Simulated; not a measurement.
# [ZnF4]2- (ZnF4 (-2)): geometry optimisation

The runs use an electronic-structure code; RHF/def2-SVPD.

### 1 The system as given

5 atoms, charge -2, spin multiplicity 1.

Atoms are counted from 1 here; the program's logs count them from 0.

Bond lengths: Zn1–F2 1.978 Å, Zn1–F3 1.978 Å, Zn1–F4 1.978 Å, Zn1–F5 1.978 Å. Angles: F2–Zn1–F3 109.5°, F2–Zn1–F4 109.5°, F2–Zn1–F5 109.5°, F3–Zn1–F4 109.5°, F3–Zn1–F5 109.5°, F4–Zn1–F5 109.5°.

As a file:

```xyz
5

Zn   -0.00004   -0.00001   -0.00001
F     0.01217   -0.02071    1.97773
F     1.86065    0.01208   -0.67064
F    -0.94079    1.61915   -0.63660
F    -0.93199   -1.61051   -0.67047
```

### 2 Relaxation

input.yaml reads:

```yaml
crystal:
  periodic: [false, false, false]
  atoms:
    - { symbol: Zn, position_ang: [-4.0e-05, -1.4e-05, -1.1e-05] }
    - { symbol: F, position_ang: [0.012167, -0.020706, 1.977726] }
    - { symbol: F, position_ang: [1.860655, 0.012076, -0.670644] }
    - { symbol: F, position_ang: [-0.940788, 1.619147, -0.636596] }
    - { symbol: F, position_ang: [-0.931994, -1.610513, -0.670466] }
total_charge: -2
basis:
  gaussian: { orbitals: def2-SVPD }
hamiltonian:
  xc: hf
output:
  forces: true
relax:
  f_tol: 0.003
  max_steps: 120
```

Started as:

```bash
dft run input.yaml --threads 1 --pin off --max-ram 2560MiB --backend cpu --events-out ev --progress --plain --runs-dir out
```

Q: Estimate wall time and peak memory on 1 thread of Arm Neoverse V2, shared host.

About 19 s, with a peak of 0.31 GiB.
